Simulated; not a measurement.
# Cs3C2: from a guess to a relaxed structure, part 2 of 4

The task: take a trial cell of Cs3C2 to zero force and stress.

DFT PBE, scalar-relativistic, plane waves, PAW.

### 5 Full relaxation

The end of the coarse run is made exact in the group found at a tolerance of 0.06 Å and reduced to its primitive cell.

input.yaml reads:

```yaml
crystal:
  lattice:
    - [6.0071897109, 0.0, 0.0]
    - [0.0, 6.0071897109, 0.0]
    - [0.0, 0.0, 6.0071897109]
  atoms:
    - { symbol: Cs, position: [0.0, 0.5, 0.5] }
    - { symbol: Cs, position: [0.5, 0.0, 0.5] }
    - { symbol: Cs, position: [0.5, 0.5, 0.0] }
    - { symbol: C, position: [0.5, 0.5, 0.5], spin: 1.68 }
    - { symbol: C, position: [0.0, 0.0, 0.0], spin: 1.68 }
basis:
  ecutwfc: 420
kpoints:
  mp_grid: { grid: [6, 6, 6] }
hamiltonian:
  xc: pbe
scf:
  occupations: { method: gaussian, width: 0.1 }
output:
  forces: true
  stress: true
  eigenvalues: true
  populations: true
  write_density: true
  write_potential: true
  elf: true
  volumetric_format: npy
magnetization:
  spin_polarized: true
relax:
  adjacent_minimum: "off"
  f_tol: 0.01
  max_steps: 80
  cell: { stress_tol: 0.05 }
```

Command:

```
$ dft run input.yaml --threads 1 --pin off --max-ram 2048MiB --backend cpu --events-out ev --progress --plain --runs-dir out
```

What it wrote:

```text
Warning: RAYON_NUM_THREADS=1 ignored (pool sized by the plan → 1); use --threads N
Engine: dft, aarch64-unknown-linux-gnu
Pseudopotentials: kind: paw
Pseudopotential: Cs, paw, valence charge 9, recommended cutoff 420 eV (normal), Cs.paw
Pseudopotential: C, paw, valence charge 4, recommended cutoff 420 eV (normal), C.paw
Functional definition: PBE
  parameter kappa = 0.804
  parameter beta = 0.06672455060314922
  exchange = pbe_x(kappa = kappa, mu = beta*pi^2/3)
  correlation = pbe_c(beta = beta)
Crystal: 5 atoms, lattice volume = 216.777 Å³
Basis set: ecut = 420 eV, 4169 PW (Γ), exchange–correlation on 90×90×90 points (8 copies of the dense FFT grid, shifted against one another)
Bands: 25, of which v1, the nominal top of the filled ones, is band 18 counted from 1 (17 counted from 0)
Symmetry: 48 space group operations
Space group: Pm-3m (ITA 221), of the structure as read, at distance tolerance 6.0e-5 Å
Magnetic group: BNS 221.92 (UNI 1594), of the structure as read, at distance tolerance 6.0e-5 Å
k-points: 20 of 216
Non-local potential: Cs, projectors of the file, l = 0: 3, l = 1: 2, l = 2: 2, l = 3: 2
Non-local potential: C, projectors of the file, l = 0: 2, l = 1: 2, l = 2: 1
PAW form: soft (Blöchl's): semilocal exchange-correlation on the pseudo side does not see the compensation charge
PAW one-centre angular grid: Cs, 194 points (default); XC on 64 Gauss nodes
PAW one-centre angular grid: C, 110 points (default); XC on 64 Gauss nodes
Initial density: superposition of atomic densities (chi_scale 0.1, normalization cell, long waves kept (reshape's long-wave potential 0.01 eV rms))
Starting moments: Σ|m| = 3.36 μB on 2 of 5 sites
Initial wavefunctions: pseudopotential atomic-orbital guess
Functional: x = pbe(κ = 0.804, μ = 0.2195149727645171), c = pbe(β = 0.06672455060314922)
SCF iter   1: F=—  HF=-17506.521013 eV  |F-HF|=—  |Δ(HF+E_count)|=         —  Δρ=3.80e-2 (↑3.38e-2 ↓3.80e-2)  dr2=3.45e1  dr2_m=4.64e-1  M=1.898 μB ∫|m|=2.091 μB  β_m=0.30  ethr=3.10e-3  ⟨swp⟩=8.6  Hψ=5316  notcnv=0
preconditioner: auto → Kerker (q_TF=auto, 2.013 Å⁻¹)  [metal: Δε(μ)=0.015 eV  Ē_g=9.615 eV  σ=0.100 eV  W_gap=0.08  n_scr=26 (ndim 8)  ℏωp=13.6 eV  f_vac=0.000  D(μ)=7.99/eV (n_scr^D=80)]
spin=Collinear: Kerker preconditioning applied to the charge; magnetization (m = ρ↑ − ρ↓) channel mixes plain (no charge-response kernel on spin).
SCF iter   2: F=—  HF=-17504.615346 eV  |F-HF|=—  |Δ(HF+E_count)|=    1.91e0  Δρ=1.98e-2 (↑1.98e-2 ↓9.22e-3)  dr2=1.46e0  dr2_m=2.35e-1  M=4.123 μB ∫|m|=4.125 μB  β_m=1.00  ethr=3.10e-3  ⟨swp⟩=2.9  Hψ=1934  notcnv=0  defer=79
SCF iter   3: F=—  HF=-17504.773344 eV  |F-HF|=—  |Δ(HF+E_count)|=   1.58e-1  Δρ=9.13e-3 (↑9.13e-3 ↓6.22e-3)  dr2=8.61e-1  dr2_m=6.53e-2  M=4.770 μB ∫|m|=4.771 μB  β_m=1.00  ethr=3.10e-3  ⟨swp⟩=2.1  Hψ=1551  notcnv=0  defer=58
SCF iter   4: F=—  HF=-17504.712164 eV  |F-HF|=—  |Δ(HF+E_count)|=   6.12e-2  Δρ=4.59e-3 (↑4.59e-3 ↓2.87e-3)  dr2=4.28e-1  dr2_m=1.07e-2  M=4.934 μB ∫|m|=4.936 μB  β_m=1.00  ethr=2.46e-3  ⟨swp⟩=2.0  Hψ=1317  notcnv=0  defer=89
SCF iter   5: F=—  HF=-17504.699650 eV  |F-HF|=—  |Δ(HF+E_count)|=   1.25e-2  Δρ=4.96e-3 (↑4.96e-3 ↓3.04e-3)  dr2=1.13e-1  dr2_m=1.43e-2  M=4.909 μB ∫|m|=4.910 μB  β_m=0.30  ethr=1.22e-3  ⟨swp⟩=2.4  Hψ=1500  notcnv=0  defer=94
Mixer restart at iter 5: flushing history
spin-set hold released at iteration 5 (site moments contracting): the magnetisation degrees of freedom join the quasi-Newton model from the next iteration; the mixer history was flushed
SCF iter   6: F=—  HF=-17504.708376 eV  |F-HF|=—  |Δ(HF+E_count)|=   8.73e-3  Δρ=3.10e-3 (↑3.10e-3 ↓2.68e-3)  dr2=3.57e-2  dr2_m=1.02e-2  M=4.958 μB ∫|m|=4.960 μB  β_m=0.54  ethr=3.22e-4  ⟨swp⟩=1.7  Hψ=1319  notcnv=0  defer=88
SCF iter   7: F=—  HF=-17504.737565 eV  |F-HF|=—  |Δ(HF+E_count)|=   2.92e-2  Δρ=1.51e-3 (↑1.28e-3 ↓1.51e-3)  dr2=1.06e-2  dr2_m=2.95e-3  M=4.999 μB ∫|m|=5.003 μB  β_m=0.77  ethr=1.02e-4  ⟨swp⟩=2.0  Hψ=1374  notcnv=0  defer=81
SCF iter   8: F=—  HF=-17504.744491 eV  |F-HF|=—  |Δ(HF+E_count)|=   6.93e-3  Δρ=9.71e-4 (↑8.07e-4 ↓9.71e-4)  dr2=1.22e-2  dr2_m=1.75e-4  M=5.000 μB ∫|m|=5.003 μB  β_m=0.60  ethr=3.03e-5  ⟨swp⟩=2.1  Hψ=1522  notcnv=0  defer=81
SCF iter   9: F=—  HF=-17504.743275 eV  |F-HF|=—  |Δ(HF+E_count)|=   1.22e-3  Δρ=2.11e-4 (↑2.11e-4 ↓1.68e-4)  dr2=3.02e-4  dr2_m=1.43e-5  M=5.000 μB ∫|m|=5.004 μB  β_m=0.80  ethr=3.03e-5  ⟨swp⟩=1.9  Hψ=1161  notcnv=0  defer=81
SCF iter  10: F=—  HF=-17504.743748 eV  |F-HF|=—  |Δ(HF+E_count)|=   4.73e-4  Δρ=1.31e-4 (↑1.31e-4 ↓6.29e-5)  dr2=7.80e-5  dr2_m=1.27e-5  M=5.000 μB ∫|m|=5.004 μB  β_m=0.90  ethr=8.62e-7  ⟨swp⟩=2.0  Hψ=1460  notcnv=0  defer=81
SCF iter  11: F=—  HF=-17504.743884 eV  |F-HF|=—  |Δ(HF+E_count)|=   1.35e-4  Δρ=7.37e-5 (↑3.18e-5 ↓7.37e-5)  dr2=9.40e-5  dr2_m=1.56e-6  M=5.000 μB ∫|m|=5.004 μB  β_m=0.90  ethr=2.23e-7  ⟨swp⟩=2.1  Hψ=1352  notcnv=0  defer=81
SCF iter  12: F=—  HF=-17504.743914 eV  |F-HF|=—  |Δ(HF+E_count)|=   3.03e-5  Δρ=2.27e-5 (↑2.27e-5 ↓1.87e-5)  dr2=1.31e-5  dr2_m=6.67e-8  M=5.000 μB ∫|m|=5.004 μB  β_m=0.95  ethr=2.23e-7  ⟨swp⟩=2.0  Hψ=1074  notcnv=0  defer=81
SCF iter  13: F=—  HF=-17504.743922 eV  |F-HF|=—  |Δ(HF+E_count)|=   8.54e-6  Δρ=3.26e-6 (↑3.26e-6 ↓2.57e-6)  dr2=1.06e-7  dr2_m=6.70e-9  M=5.000 μB ∫|m|=5.004 μB  β_m=0.98  ethr=3.73e-8  ⟨swp⟩=2.1  Hψ=1430  notcnv=0  defer=81
SCF iter  14: F=-17504.743922 eV  HF=-17504.743922 eV  |F-HF|=4.81e-9  |Δ(HF+E_count)|=   5.63e-8  Δρ=9.97e-7 (↑4.31e-7 ↓9.97e-7)  dr2=1.12e-8  dr2_m=6.01e-10  M=5.000 μB ∫|m|=5.004 μB  ethr=2.86e-10  ⟨swp⟩=15.3  Hψ=7400  notcnv=0
SCF 1 converged in 14 iterations: F = -17504.743922 eV  dr2 = 1.12e-8
relax step   1: F+E_penalty+E_count = -17504.74392244 eV  Δ(F+E_penalty+E_count) = +0.000e0 eV  max|allowed force component| = 1.453e-29 eV/Å  Δτ_max = 0.0000 Å  P = +0.989 GPa  Ω = 216.777 Å³  (14 SCF iters, dr2 threshold 1.00e-7 eV, accepted)
[... 17 lines left out ...]
relax step   2: F+E_penalty+E_count = -17504.79079252 eV  Δ(F+E_penalty+E_count) = -4.687e-2 eV  max|allowed force component| = 1.427e-30 eV/Å  Δτ_max = 0.0000 Å  P = +0.391 GPa  Ω = 228.626 Å³  energy of the carried Pulay correction = -3.230e-3 eV  (8 SCF iters, dr2 threshold 5.00e-7 eV, accepted)
[... 14 lines left out ...]
relax step   3: F+E_penalty+E_count = -17504.79978722 eV  Δ(F+E_penalty+E_count) = -8.995e-3 eV  max|allowed force component| = 2.439e-30 eV/Å  Δτ_max = 0.0000 Å  P = +0.044 GPa  Ω = 237.084 Å³  energy of the carried Pulay correction = -5.434e-3 eV  (8 SCF iters, dr2 threshold 3.81e-7 eV, accepted)
[... 14 lines left out ...]
relax step   4: F+E_penalty+E_count = -17504.80773091 eV  Δ(F+E_penalty+E_count) = -7.944e-3 eV  max|allowed force component| = 4.306e-30 eV/Å  Δτ_max = 0.0000 Å  P = +0.086 GPa  Ω = 237.084 Å³  stress off target by 8.58e-2 GPa  SCF on the basis re-selected at this cell (its energy is not comparable with the rows above)  (9 SCF iters)
[... 14 lines left out ...]
relax step   5: F+E_penalty+E_count = -17504.80783043 eV  Δ(F+E_penalty+E_count) = -9.953e-5 eV  max|allowed force component| = 1.908e-29 eV/Å  Δτ_max = 0.0000 Å  P = +0.010 GPa  Ω = 239.267 Å³  energy of the carried Pulay correction = -5.462e-4 eV  (7 SCF iters, dr2 threshold 1.84e-8 eV, accepted)
[... 11 lines left out ...]
relax step   6: F+E_penalty+E_count = -17504.80838434 eV  Δ(F+E_penalty+E_count) = -5.539e-4 eV  max|allowed force component| = 8.454e-30 eV/Å  Δτ_max = 0.0000 Å  P = +0.011 GPa  Ω = 239.267 Å³  stress off target by 1.08e-2 GPa  SCF on the basis re-selected at this cell (its energy is not comparable with the rows above)  (6 SCF iters)
basis re-selected at this cell: Δ(F+E_penalty+E_count) = -5.539e-4 eV, ΔP = +0.001 GPa vs the last step (what re-selecting the basis moved, of the pressure what is left beyond the Pulay correction that the steps carried, after the strain that the cell walked since its last selection, with what the two solves' SCF thresholds leave and, on support functions, any second-order correction that the steps lacked; it is no measure of the basis error at this ecutwfc). This SCF's stress stands 1.08e-2 GPa from its target on what of the cell is left free (relax.cell.stress_tol is 5.00e-2 GPa) and its largest allowed force component is 8.45e-30 eV/Å (relax.f_tol is 1.00e-2 eV/Å): within both
SCF converged after 6 iterations
Magnetization: 5.0001 μB (20.0000 up, 15.0000 down)
Absolute magnetization: 5.0042 μB (∫|ρ↑−ρ↓|, with the PAW one-centre terms)
Spin contamination: 0.0733 ħ² per cell (⟨S²⟩ above its minimum at these occupations)
Per-site moments (μB) at R_I (Å): [(0.058086215556331054, 1.280426969483316), (0.05808621555633095, 1.280426969483316), (0.0580862155563305, 1.280426969483316), (1.7329876860118265, 1.280426969483316), (2.4730048648227196, 1.8107971858715866)]
Free energy (F): -17504.808384 eV
Harris-Foulkes:  -17504.808384 eV  (|F-HF|=6.55e-11)
Internal energy: -17504.783428 eV  (E = F + TS)
E sigma→0 (E₀):  -17504.795906 eV
Entropy (-TS):   -0.024956 eV (-4.991 meV/atom)
Fermi energy:    4.094905 eV
--- Per-component energies (eV) ---
  E_band       = -212.287531
  E_kinetic    = 586.924371
  E_local      = -1208.902136  (includes V_loc(G=0)·N_el)
  E_nonlocal   = 146.879186
  E_hartree    = 413.478293
  E_xc         = -614.215347
  E_vxc        = -491.722429  (∫ρ·V_xc dr)
  E_paw        = -15396.006526  (= ΣΔE_a)
  E_vpaw       = -72.423177  (= ΣTr[D̂ρ^β])
  E_aug_tail   = 0.000003  (compensation charges beyond the density's cutoff)
  E_ewald      = -1432.941272
  E_smearing   = -0.024956  (= −TS)
  E_closure    = 0.000000  (closes the sum)
  Σ components = -17504.808384   (vs F -17504.808384, Δ=0.00e0)
--- Forces (eV/Å), atoms counted from 1 ---
  atom   1  Cs    -0.00000000     0.00000000     0.00000000
  atom   2  Cs     0.00000000    -0.00000000    -0.00000000
  atom   3  Cs     0.00000000     0.00000000     0.00000000
  atom   4  C     -0.00000000     0.00000000    -0.00000000
  atom   5  C     -0.00000000    -0.00000000     0.00000000
  max |Σ_I F_I| component: 1.52e-29 eV/Å
--- Stress (GPa, compression-positive) ---
        0.010776       0.000000      -0.000000
        0.000000       0.010776       0.000000
       -0.000000       0.000000       0.010776
  P = ⅓ Tr σ = 0.0108 GPa (0.108 kbar)
--- Band table (eV; the first three rows and the last of 40) ---
  k-point 0 ↑: bands = ["-19.0062", "-18.8962", "-18.8962", "-6.1771", "-6.1771", "-6.1771", "-5.7948", "-5.7948", "-5.7948", "-5.4980", "-5.4980", "-5.4980", "-5.3757", "-5.2746", "2.8110", "2.8110", "2.8110", "3.6541", "3.6541", "3.6541", "4.2635", "5.5026", "5.5026", "5.9471", "5.9471"]
  k-point 1 ↑: bands = ["-18.9997", "-18.9026", "-18.8961", "-6.2399", "-6.1529", "-6.1529", "-5.8042", "-5.8042", "-5.7996", "-5.7824", "-5.5170", "-5.5170", "-5.3474", "-4.8789", "2.6885", "2.7899", "2.7899", "3.3321", "3.6188", "3.6188", "4.5397", "5.6266", "5.6845", "6.0103", "6.1580"]
  k-point 2 ↑: bands = ["-18.9830", "-18.9191", "-18.8960", "-6.3760", "-6.0934", "-6.0934", "-5.9636", "-5.8344", "-5.8344", "-5.8092", "-5.5547", "-5.5547", "-5.3055", "-4.4380", "2.4975", "2.7492", "2.7492", "2.7804", "3.5575", "3.5575", "5.1184", "5.8439", "6.1654", "6.1665", "6.6822"]
  k-point 19 ↓: bands = ["-18.8868", "-18.8868", "-18.8868", "-6.6346", "-6.1134", "-6.1134", "-6.1134", "-5.5583", "-5.5583", "-5.5583", "-5.3211", "-5.3211", "-2.4241", "-1.6983", "3.6788", "3.6788", "3.6788", "5.0303", "5.0303", "5.0303", "6.1494", "6.8268", "6.8268", "6.8268", "7.4933"]
--- Relaxed structure (4 steps of the walk, 4 accepted, 2 SCFs on fresh bases) ---
  F+E_penalty+E_count = -17504.80838434 eV   max|allowed force component| = 8.454e-30 eV/Å   (the final SCF, on the basis selected at the relaxed cell)
  cell:  # Å, volume = 239.2669 Å³
    - [6.20813076113123, 1.091203569239324e-33, 5.1358131850326295e-34]
    - [1.091203569239324e-33, 6.20813076113123, 6.419766481290786e-35]
    - [5.1358131850326295e-34, 6.419766481290786e-35, 6.20813076113123]
  atoms:
    - { symbol: Cs, position: [-1.0419634838171035e-35, 0.49999999999999994, 0.49999999999999994] }
    - { symbol: Cs, position: [0.49999999999999994, 3.673589206421004e-37, 0.49999999999999994] }
    - { symbol: Cs, position: [0.49999999999999994, 0.49999999999999994, 1.3358506203712672e-37] }
    - { symbol: C, position: [0.49999999999999994, 0.49999999999999994, 0.49999999999999994] }
    - { symbol: C, position: [1.9803985446125096e-35, -4.4750995780608925e-36, -2.5381161786031433e-36] }
--- Löwdin populations: 5 sites ---
  site symbol       q [e]    m [muB]
     0     Cs      8.2301     0.0264
     1     Cs      8.2301     0.0264
     2     Cs      8.2301     0.0264
     3      C      5.1884     2.1497
     4      C      4.7395     2.6565
  spilling = 0.010910 (of n_electrons = 35.000000)
```

It took 1.8 min on 1 thread of Arm Neoverse V2, shared host; peak memory 0.57 GiB.

Relaxation path:

| step | E - E(step 1) (eV/cell) | largest force component (eV/Å) | pressure (GPa) | volume (Å³) |
| --- | --- | --- | --- | --- |
| 1 | 0.0000 | 0.0000 | 0.99 | 216.78 |
| 2 | -0.0469 | 0.0000 | 0.39 | 228.63 |
| 3 | -0.0559 | 0.0000 | 0.04 | 237.08 |
| 4 | -0.0638 | 0.0000 | 0.09 | 237.08 |
| 5 | -0.0639 | 0.0000 | 0.01 | 239.27 |
| 6 | -0.0645 | 0.0000 | 0.01 | 239.27 |

Step 1 is the start. Steps 4, 6 each repeat the geometry before them on a plane-wave basis chosen anew, so the energy can jump there without any move.

|  | before | after | change |
| --- | --- | --- | --- |
| a (Å) | 6.007 | 6.208 | +3.3 % |
| b (Å) | 6.007 | 6.208 | +3.3 % |
| c (Å) | 6.007 | 6.208 | +3.3 % |
| volume (Å³/atom) | 43.36 | 47.85 | +10.4 % |
| shortest distance (Å) | 3.004 | 3.104 | +3.3 % |
| space group (0.01 Å) | Pm-3m | Pm-3m | same |

Forces and stress were held to the start's 48 operations: a distortion of lower symmetry was not tested.

By site:

| atom | moment in the atom's sphere (μB) | Löwdin electrons |
| --- | --- | --- |
| Cs1 | 0.06 | 8.23 |
| Cs2 | 0.06 | 8.23 |
| Cs3 | 0.06 | 8.23 |
| C4 | 1.73 | 5.19 |
| C5 | 2.47 | 4.74 |

The Löwdin counts miss 0.38 of the 35 electrons, which the atomic orbitals do not span, so they are no charges.

Density in a lattice plane of the grid's cell (edges 6.21 and 6.21 Å, at 0.500 of the third edge), which holds Cs and C.

Ten even steps from '0' (-0.06 e/Å³) to '9' (1.57 e/Å³):
```
000000013664246631000000
000000012467676421000000
000000001245554210000000
000000000112221100000000
000000000011111000000000
221100000011111000000112
554210001112221110001245
676421011235653211012467
246631111369996311113664
025742112479997421124752
246631111369996311113664
676421011235653211012467
554210001112221110001245
221100000011111000000112
000000000011111000000000
000000000112221100000000
000000001245554210000000
000000012467676421000000
000000013664246631000000
000000024752025742000000
```
Columns run along the first of these edges and rows up along the second, over one cell in 24 and 20 even steps from the bottom left corner. Atoms in the plane (fractional): Cs at (1.00, 0.50), Cs at (0.50, 0.00), C at (0.50, 0.50).

ELF in the same plane.

Ten even steps from ' ' (0.01) to '@' (0.89):
```
          ..++%%@@@@##--..--##@@@@%%++..        
            --##@@@@@@%%##%%@@@@@@##--          
            ..--**%%@@@@@@@@@@%%**--..          
....          ..::==++******++==::..          ..
**++==::          ..............          ::==++
@@@@%%**--    ..::------==------::..    --**%%@@
@@@@@@@@**::  ::++##%%%%%%%%%%##++::  ::**@@@@@@
##%%@@@@%%--..::**@@@@@@@@@@@@@@**::..--%%@@@@%%
..--##@@@@++..--##@@@@**==**@@@@##--..++@@@@##--
    ++@@@@++..--##@@%%--  --%%@@##--..++@@@@++  
..--##@@@@++..--##@@@@**==**@@@@##--..++@@@@##--
##%%@@@@%%--..::**@@@@@@@@@@@@@@**::..--%%@@@@%%
@@@@@@@@**::  ::++##%%%%%%%%%%##++::  ::**@@@@@@
@@@@%%**--    ..::------==------::..    --**%%@@
**++==::          ..............          ::==++
....          ..::==++******++==::..          ..
            ..--**%%@@@@@@@@@@%%**--..          
            --##@@@@@@%%##%%@@@@@@##--          
          ..++%%@@@@##--..--##@@@@%%++..        
          ::**%%@@@@++      ++@@@@%%**::        
```
Columns run along the first of these edges and rows up along the second, over one cell in 24 and 20 even steps from the bottom left corner. Atoms in the plane (fractional): Cs at (1.00, 0.50), Cs at (0.50, 0.00), C at (0.50, 0.50).

Both are smooth fields of the valence electrons: close to the nuclei they are not physical.

Spin density (up less down) in a lattice plane of the grid's cell (edges 6.21 and 6.21 Å, at 0.500 of the third edge), which holds Cs and C.

Values in e/Å³, 12 rows by 12 columns:
```
 0.00  0.00  0.00  0.00  0.00  0.01  0.01  0.01  0.00  0.00  0.00  0.00
 0.00  0.00  0.00  0.00  0.00  0.01  0.01  0.01  0.00  0.00  0.00  0.00
 0.00  0.00  0.00  0.00  0.01  0.02  0.02  0.02  0.01  0.00  0.00  0.00
 0.00  0.00  0.00  0.01  0.03  0.08  0.11  0.08  0.03  0.01  0.00  0.00
 0.00  0.01  0.01  0.02  0.08  0.28  0.51  0.28  0.08  0.02  0.01  0.01
-0.01  0.01  0.01  0.02  0.11  0.51  0.90  0.51  0.11  0.02  0.01  0.01
 0.00  0.01  0.01  0.02  0.08  0.28  0.51  0.28  0.08  0.02  0.01  0.01
 0.00  0.00  0.00  0.01  0.03  0.08  0.11  0.08  0.03  0.01  0.00  0.00
 0.00  0.00  0.00  0.00  0.01  0.02  0.02  0.02  0.01  0.00  0.00  0.00
 0.00  0.00  0.00  0.00  0.00  0.01  0.01  0.01  0.00  0.00  0.00  0.00
 0.00  0.00  0.00  0.00  0.00  0.01  0.01  0.01  0.00  0.00  0.00  0.00
 0.00  0.00  0.00  0.00  0.00  0.00 -0.01  0.00  0.00  0.00  0.00  0.00
```
Columns run along the first of these edges and rows up along the second, over one cell in 12 and 12 even steps from the bottom left corner. Atoms in the plane (fractional): Cs at (1.00, 0.50), Cs at (0.50, 0.00), C at (0.50, 0.50).

Maxima of ELF outside the ion cores: 0.88 in the shell around C, 0.8 Å from C.

[end of part 2 of 4]
